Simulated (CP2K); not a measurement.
# A workflow on C3H7NSi (SMILES N[SiH]1C=CC1)

Wanted: a geometry optimisation (MNDOD), then a geometry optimisation, then a band of images between two shapes (MNDOD) of C3H7NSi. 

Program for the calculation: CP2K 2026.2.

2 further runs of the same task are left out: 1 that didn't finish, 1 set aside as unsound or not needed.

## Step 1: The molecule

C3H7NSi: 12 atoms, total charge 0, spin state singlet. As SMILES, `N[SiH]1C=CC1`. The shape comes from a force field and isn't a relaxed structure. This is one conformer, not always the lowest. The run starts from this shape.

Bond lengths: N1–Si2 1.685 Å, Si2–C3 1.863 Å, C3–C4 1.422 Å, Si2–C5 1.886 Å, C4–C5 1.535 Å, N1–H6 1.093 Å, N1–H7 1.024 Å, Si2–H8 1.431 Å, C3–H9 1.054 Å, C4–H10 1.041 Å, C5–H11 1.100 Å, C5–H12 1.075 Å. Some angles: N1–Si2–C3 110.6°, N1–Si2–C5 115.4°, C3–Si2–C5 74.4°, Si2–C3–C4 94.9°, C3–C4–C5 100.0°, Si2–C5–C4 90.3°, N1–Si2–H8 115.0°, C3–Si2–H8 113.9°, C5–Si2–H8 120.5°, Si2–N1–H6 106.6°.

## Step 2: A geometry optimisation at MNDOD (run 1)

molecule.inp reads:

```
&GLOBAL
 PROJECT molecule
 RUN_TYPE GEO_OPT
 PRINT_LEVEL LOW
&END

&FORCE_EVAL
 METHOD Quickstep
 &DFT
  CHARGE 0
  MULTIPLICITY 1
  &QS
   METHOD MNDOD
   EPS_DEFAULT 1.0E-10
   &SE
    &COULOMB
     CUTOFF [angstrom] 50
     RC_RANGE [angstrom] 0
    &END
    &EXCHANGE
     CUTOFF [angstrom] 50
     RC_RANGE [angstrom] 0
    &END
   &END
  &END
  ! cluster boundary conditions
  &POISSON
   PERIODIC NONE
   POISSON_SOLVER ANALYTIC
  &END
  &SCF
   SCF_GUESS ATOMIC
   EPS_SCF 1.0E-07
   MAX_SCF 100
   ADDED_MOS 2
   &DIAGONALIZATION
    ALGORITHM STANDARD
   &END
   &MIXING
    METHOD DIRECT_P_MIXING
    ALPHA 0.4
   &END
  &END
  ! extra output
  &PRINT
   &MOMENTS
    PERIODIC F
    REFERENCE COM
    MAX_MOMENT 1
   &END
   &MULLIKEN OFF
   &END
   &HIRSHFELD OFF
   &END
  &END
 &END
 ! atoms, cell and kinds
 &SUBSYS
  &CELL
   ABC [angstrom] 19.5 20.1 20.2
   PERIODIC NONE
  &END
  &COORD
   N      0.008900     1.067500     1.720600
   Si    -0.624900    -0.102800     0.687100
   C     -0.549100     0.475300    -1.082300
   C      0.510300    -0.399600    -1.450700
   C      0.646000    -1.212300    -0.155200
   H     -0.727900     1.873800     1.769300
   H      0.809400     1.535900     1.285900
   H     -1.901400    -0.622200     1.073000
   H     -1.030400     1.274200    -1.572900
   H      0.923800    -0.548200    -2.394800
   H      1.637800    -1.144500     0.316200
   H      0.374500    -2.252400    -0.162200
  &END
  &TOPOLOGY
   &CENTER_COORDINATES
   &END
  &END
 &END
&END

! ionic moves
&MOTION
 &GEO_OPT
  OPTIMIZER BFGS
  MAX_ITER 100
  MAX_FORCE 4.5E-04
  RMS_FORCE 3.0E-04
 &END
 &PRINT
  &TRAJECTORY
   &EACH
    GEO_OPT 1
   &END
  &END
  &FORCES ON
   &EACH
    GEO_OPT 1
   &END
  &END
  &RESTART OFF
  &END
  &RESTART_HISTORY OFF
  &END
 &END
&END
```

Started as:

```bash
$ OMP_NUM_THREADS=1 cp2k.psmp -i molecule.inp -o molecule.out
```

Output:

```text
CP2K| version string:                                       CP2K version 2026.2
[...]
 GLOBAL| Method name                                                        CP2K
[...]
 GLOBAL| Run type                                                        GEO_OPT
[...]
                             - Atoms:                                         12
[...]
                             - Spherical basis functions:                     32
[...]
 Number of electrons:                                                         28
[...]
     1 P_Mix/Diag. 0.40E+00    0.0     0.79346326       -19.7480804664 -1.97E+01
[...]
  *** SCF run converged in    17 steps ***
[...]
 ENERGY| Total FORCE_EVAL ( QS ) energy [hartree]            -28.498875986796392
[...]
 OPT| Step number                                                              0
[...]
 OPT| Total energy [hartree]                                      -28.4988759868
[...]
 OPT| Step number                                                             35
[...]
 OPT| Total energy [hartree]                                      -28.5389767419
[...]
 OPT| Step number                                                             36
[...]
 OPT| Total energy [hartree]                                      -28.5389769162
[...]
 ***                    GEOMETRY OPTIMIZATION COMPLETED                      ***
[...]
     9 DIIS/Diag.  0.81E-07    0.0     0.00000006       -28.5389769162 -1.28E-13
  *** SCF run converged in     9 steps ***
  Core-core repulsion energy [eV]:                           1951.30605167913359
  Core Hamiltonian energy [eV]:                             -1214.92141022287387
  Two-electron integral energy [eV]:                        -3025.93939439099904
  Electronic energy [eV]:                                   -2727.89110741837339
  Total energy [eV]:                                         -776.58505573923969
  Atomic reference energy [eV]:                               776.87112569644535
  Heat of formation [kcal/mol]:                                 6.59693045408465
[...]
 SE_DIPOLE| Moment [Debye]         -0.69271827      -0.96287968      -0.83721495
 SE_DIPOLE| Derivative [a.u.]       0.00000000       0.00000000       0.00000000
 ENERGY| Total FORCE_EVAL ( QS ) energy [hartree]            -28.538976916167741
[...]
```

Wall time 1.1 s (1 thread of Arm Neoverse V2, shared host).

Steps, from the record of the run:

```tsv
step	energy from the first frame kept (eV)	largest force (eV/Å)
1	0.0000	2.1463
3	-0.2920	0.7037
5	-0.3710	0.5233
7	-0.4288	0.3438
9	-0.4529	0.2815
11	-0.4694	0.3273
13	-0.4807	0.2110
15	-0.4858	0.2755
17	-0.4873	0.0424
19	-0.4889	0.1024
21	-0.4923	0.1740
23	-0.4955	0.1080
25	-0.4965	0.0663
27	-0.4970	0.0592
29	-0.4980	0.0882
31	-0.4986	0.0822
33	-0.4988	0.0447
35	-0.4989	0.0086
37	-0.4989	0.0061
```

After the run. Bond lengths: N1–Si2 1.745 Å, Si2–C3 1.874 Å, C3–C4 1.368 Å, Si2–C5 1.930 Å, C4–C5 1.538 Å, N1–H6 1.000 Å, N1–H7 1.000 Å, Si2–H8 1.415 Å, C3–H9 1.083 Å, C4–H10 1.084 Å, C5–H11 1.110 Å, C5–H12 1.110 Å. Some angles: N1–Si2–C3 119.5°, N1–Si2–C5 119.6°, C3–Si2–C5 75.4°, Si2–C3–C4 92.8°, C3–C4–C5 106.2°, Si2–C5–C4 85.6°, N1–Si2–H8 107.3°, C3–Si2–H8 117.0°, C5–Si2–H8 115.6°, Si2–N1–H6 124.3°.

## Step 3: A structure relaxation at MNDOD (run 2)

run.inp reads:

```
&GLOBAL
    PROJECT run
    RUN_TYPE GEO_OPT
    PRINT_LEVEL LOW
&END
&FORCE_EVAL
    METHOD QS
    &DFT
        &QS
            METHOD MNDOD
            EPS_DEFAULT 1.0E-10
            &SE
                &COULOMB
                    CUTOFF [angstrom] 50
                    RC_RANGE [angstrom] 0
                &END
                &EXCHANGE
                    CUTOFF [angstrom] 50
                    RC_RANGE [angstrom] 0
                &END
            &END
        &END
        ! isolated system
        &POISSON
            PERIODIC NONE
            POISSON_SOLVER ANALYTIC
        &END
        &SCF
            SCF_GUESS ATOMIC
            EPS_SCF 1.0E-07
            MAX_SCF 100
            ADDED_MOS 2
            &DIAGONALIZATION
                ALGORITHM STANDARD
            &END
            &MIXING
                METHOD DIRECT_P_MIXING
                ALPHA 0.4
            &END
        &END
        ! extra output
        &PRINT
            &MOMENTS
                PERIODIC F
                REFERENCE COM
                MAX_MOMENT 1
            &END
            &MULLIKEN OFF
            &END
            &HIRSHFELD OFF
            &END
        &END
    &END
    &SUBSYS
        &CELL
            ABC 19.5 19.6 21
            PERIODIC NONE
        &END
        &COORD
            N      0.008900     1.067500     1.720600
            Si    -0.624900    -0.102800     0.687100
            C     -0.549100     0.475300    -1.082300
            C      0.510300    -0.399600    -1.450700
            C      0.646000    -1.212300    -0.155200
            H      0.952721     1.397361     1.278153
            H      0.321893     0.641325     2.597853
            H     -1.901400    -0.622200     1.073000
            H     -1.030400     1.274200    -1.572900
            H      0.923800    -0.548200    -2.394800
            H      1.637800    -1.144500     0.316200
            H      0.374500    -2.252400    -0.162200
        &END
        &TOPOLOGY
            &CENTER_COORDINATES
            &END
        &END
    &END
&END
! ionic moves
&MOTION
    &GEO_OPT
        OPTIMIZER BFGS
        MAX_ITER 100
        MAX_FORCE 4.5E-04
        RMS_FORCE 3.0E-04
    &END
    ! extra output
    &PRINT
        &TRAJECTORY
            &EACH
                GEO_OPT 1
            &END
        &END
        &FORCES ON
            &EACH
                GEO_OPT 1
            &END
        &END
        &RESTART OFF
        &END
        &RESTART_HISTORY OFF
        &END
    &END
&END
```

Started as:

```bash
$ OMP_NUM_THREADS=1 cp2k.psmp -i run.inp -o run.out
```

Output:

```text
CP2K| version string:                                       CP2K version 2026.2
[...]
 GLOBAL| Method name                                                        CP2K
[...]
 GLOBAL| Run type                                                        GEO_OPT
[...]
                             - Atoms:                                         12
[...]
                             - Spherical basis functions:                     32
[...]
 Number of electrons:                                                         28
[...]
     1 P_Mix/Diag. 0.40E+00    0.0     0.79890635       -19.7479415304 -1.97E+01
[...]
  *** SCF run converged in    17 steps ***
[...]
 ENERGY| Total FORCE_EVAL ( QS ) energy [hartree]            -28.498928721705937
[...]
 OPT| Step number                                                              0
[...]
 OPT| Total energy [hartree]                                      -28.4989287217
[...]
 OPT| Step number                                                             36
[...]
 OPT| Total energy [hartree]                                      -28.5389765504
[...]
 OPT| Step number                                                             37
[...]
 OPT| Total energy [hartree]                                      -28.5389768298
[...]
 ***                    GEOMETRY OPTIMIZATION COMPLETED                      ***
[...]
     8 DIIS/Diag.  0.43E-07    0.0     0.00000005       -28.5389768298 -2.77E-13
  *** SCF run converged in     8 steps ***
  Core-core repulsion energy [eV]:                           1951.39431404055881
  Core Hamiltonian energy [eV]:                             -1214.91954661496084
  Two-electron integral energy [eV]:                        -3026.11964162674803
  Electronic energy [eV]:                                   -2727.97936742833508
  Total energy [eV]:                                         -776.58505338777627
  Atomic reference energy [eV]:                               776.87112569644535
  Heat of formation [kcal/mol]:                                 6.59698468012342
[...]
 SE_DIPOLE| Moment [Debye]         -0.80470973      -0.83788925      -0.86943887
 SE_DIPOLE| Derivative [a.u.]       0.00000000       0.00000000       0.00000000
 ENERGY| Total FORCE_EVAL ( QS ) energy [hartree]            -28.538976829753047
[...]
```

Wall time 1 s (1 thread of Arm Neoverse V2, shared host).

The path in brief:

```tsv
step	energy from the first frame kept (eV)	largest force (eV/Å)
1	0.0000	1.8720
3	-0.3118	0.5341
5	-0.3907	0.5494
7	-0.4455	0.3684
9	-0.4736	0.5460
11	-0.4867	0.3834
13	-0.4934	0.1160
15	-0.4977	0.0961
17	-0.4991	0.0915
19	-0.5011	0.1311
21	-0.5051	0.1312
23	-0.5076	0.2909
25	-0.5091	0.0634
27	-0.5097	0.0619
29	-0.5100	0.0235
31	-0.5101	0.0317
33	-0.5103	0.0320
35	-0.5104	0.0266
37	-0.5104	0.0080
38	-0.5104	0.0080
```

After the run. Bond lengths: N1–Si2 1.745 Å, Si2–C3 1.874 Å, C3–C4 1.368 Å, Si2–C5 1.930 Å, C4–C5 1.538 Å, N1–H6 1.001 Å, N1–H7 1.000 Å, Si2–H8 1.415 Å, C3–H9 1.083 Å, C4–H10 1.084 Å, C5–H11 1.110 Å, C5–H12 1.110 Å. Some angles: N1–Si2–C3 119.5°, N1–Si2–C5 119.5°, C3–Si2–C5 75.4°, Si2–C3–C4 92.8°, C3–C4–C5 106.2°, Si2–C5–C4 85.6°, N1–Si2–H8 107.4°, C3–Si2–H8 117.1°, C5–Si2–H8 115.7°, Si2–N1–H6 124.2°.

## Step 4: A band of images between two shapes at MNDOD (band type D-NEB, end cart set, images 5, spring 0.02 Eh/bohr^2) (run 3)

start.xyz reads:

```xyz
12

N      9.713910    11.651439    12.195734
Si     9.204684    10.440982    11.045922
C      9.338129    10.795699     9.210494
C     10.242824     9.788634     9.013916
C     10.482823     9.151049    10.393105
H      9.219342    11.874860    13.035442
H     10.528907    12.221789    12.090222
H      7.978989     9.907945    11.509540
H      8.912991    11.486691     8.493736
H     10.724209     9.452407     8.102562
H     11.531478     9.243587    10.745986
H     10.207789     8.076866    10.440588
```

end.xyz reads:

```xyz
12

N     10.029290    11.298689    12.406205
Si     9.367945    10.249640    11.177889
C      9.302334    10.839084     9.400147
C     10.159086     9.861320     8.974318
C     10.537834     9.047558    10.223526
H     10.837582    11.874529    12.279313
H      9.641669    11.410988    13.321156
H      8.191701     9.668741    11.707170
H      8.813985    11.620039     8.831229
H     10.529674     9.644471     7.978845
H     11.621012     9.086320    10.464288
H     10.247170     7.978211    10.162706
```

job.inp reads:

```
&FORCE_EVAL
   METHOD Quickstep
   &DFT
      CHARGE 0
      MULTIPLICITY 1
      &QS
         METHOD MNDOD
         EPS_DEFAULT 1.0E-10
         &SE
            &COULOMB
               CUTOFF [angstrom] 50
               RC_RANGE [angstrom] 0
            &END COULOMB
            &EXCHANGE
               CUTOFF [angstrom] 50
               RC_RANGE [angstrom] 0
            &END EXCHANGE
         &END SE
      &END QS
      &POISSON
         PERIODIC NONE
         POISSON_SOLVER ANALYTIC
      &END POISSON
      &SCF
         SCF_GUESS ATOMIC
         EPS_SCF 1.0E-07
         MAX_SCF 100
         ADDED_MOS 2
         &DIAGONALIZATION
            ALGORITHM STANDARD
         &END DIAGONALIZATION
         &MIXING
            METHOD DIRECT_P_MIXING
            ALPHA 0.4
         &END MIXING
      &END SCF
      &PRINT
         &MULLIKEN OFF
         &END MULLIKEN
         &HIRSHFELD OFF
         &END HIRSHFELD
      &END PRINT
   &END DFT
   &SUBSYS
      &CELL
         ABC [angstrom] 19.6 20.2 21.3
         PERIODIC NONE
      &END CELL
      &TOPOLOGY
         COORD_FILE_NAME start.xyz
         COORD_FILE_FORMAT XYZ
      &END TOPOLOGY
   &END SUBSYS
&END FORCE_EVAL

&MOTION
   &BAND
      BAND_TYPE D-NEB
      NUMBER_OF_REPLICA 5
      K_SPRING 0.02
      ROTATE_FRAMES T
      ALIGN_FRAMES T
      &CONVERGENCE_CONTROL
         MAX_FORCE 0.001
         RMS_FORCE 0.0007
         MAX_DR 0.005
         RMS_DR 0.003
      &END CONVERGENCE_CONTROL
      &OPTIMIZE_BAND
         OPT_TYPE DIIS
         &DIIS
            MAX_STEPS 60
            N_DIIS 3
            NO_LS T
            STEPSIZE 1.0
            MAX_STEPSIZE 2.0
         &END DIIS
      &END OPTIMIZE_BAND
      &REPLICA
         COORD_FILE_NAME start.xyz
      &END REPLICA
      &REPLICA
         COORD_FILE_NAME end.xyz
      &END REPLICA
      &PROGRAM_RUN_INFO
         INITIAL_CONFIGURATION_INFO T
      &END PROGRAM_RUN_INFO
      &CONVERGENCE_INFO ON
      &END CONVERGENCE_INFO
   &END BAND
   &PRINT
      &RESTART OFF
      &END RESTART
      &RESTART_HISTORY OFF
      &END RESTART_HISTORY
   &END PRINT
&END MOTION

&GLOBAL
   PROJECT_NAME job
   RUN_TYPE BAND
   PRINT_LEVEL LOW
&END GLOBAL
```

Started as:

```bash
$ OMP_NUM_THREADS=1 cp2k.psmp -i job.inp > job.out 2>&1
```

Output:

```text
CP2K| version string:                                       CP2K version 2026.2
 CP2K| Input file name                                                   job.inp

[... 215 lines left out ...]
 BAND TOTAL ENERGY [au]        =                             -142.37397794815178
[... 135 lines left out ...]
 BAND TOTAL ENERGY [au]        =                             -142.67686807205257
[... 135 lines left out ...]
 BAND TOTAL ENERGY [au]        =                             -142.68493620401139
[... 135 lines left out ...]
 BAND TOTAL ENERGY [au]        =                             -142.68541464611647
[... 135 lines left out ...]
 BAND TOTAL ENERGY [au]        =                             -142.68587550472947
[... 135 lines left out ...]
 BAND TOTAL ENERGY [au]        =                             -142.68566699037299
[... 135 lines left out ...]
 BAND TOTAL ENERGY [au]        =                             -142.68507258153139
[... 135 lines left out ...]
 BAND TOTAL ENERGY [au]        =                             -142.68507388578968
[... 8 lines left out ...]
 dump_neb_final: Band task not yet converged, writing XYZ trajectory anyway:
  job-FINAL-1.xyz

 dump_neb_final: Done!

 MEMORY| Estimated peak process memory [MiB]                                 148

 -------------------------------------------------------------------------------
 -                                                                             -
 -                                T I M I N G                                  -
 -                                                                             -
 -------------------------------------------------------------------------------
 SUBROUTINE                       CALLS  ASD         SELF TIME        TOTAL TIME
                                MAXIMUM       AVERAGE  MAXIMUM  AVERAGE  MAXIMUM
 CP2K                                 1  1.0    0.002    0.002    8.920    8.920
 neb                                  1  2.0    8.900    8.900    8.913    8.913
 -------------------------------------------------------------------------------

 -------------------------------------------------------------------------------
```

Wall time 9.3 s (1 thread of Arm Neoverse V2, shared host).

No converged result was reached.

## Step 5: Outcome

| quantity | value |
| --- | --- |
| run 1, MNDOD: total energy at the end | -28.53898 Eh |
| run 1, MNDOD: dipole moment | 1.45 D |
| run 1, MNDOD: heat of formation | 6.6 kcal/mol |
| run 2, MNDOD: total energy at the end | -28.53898 Eh |
| run 3, MNDOD | no result (not converged) |

**Reading.** The optimisation (run 1, MNDOD) took 36 steps. The optimisation (run 2, MNDOD) took 37 steps. 
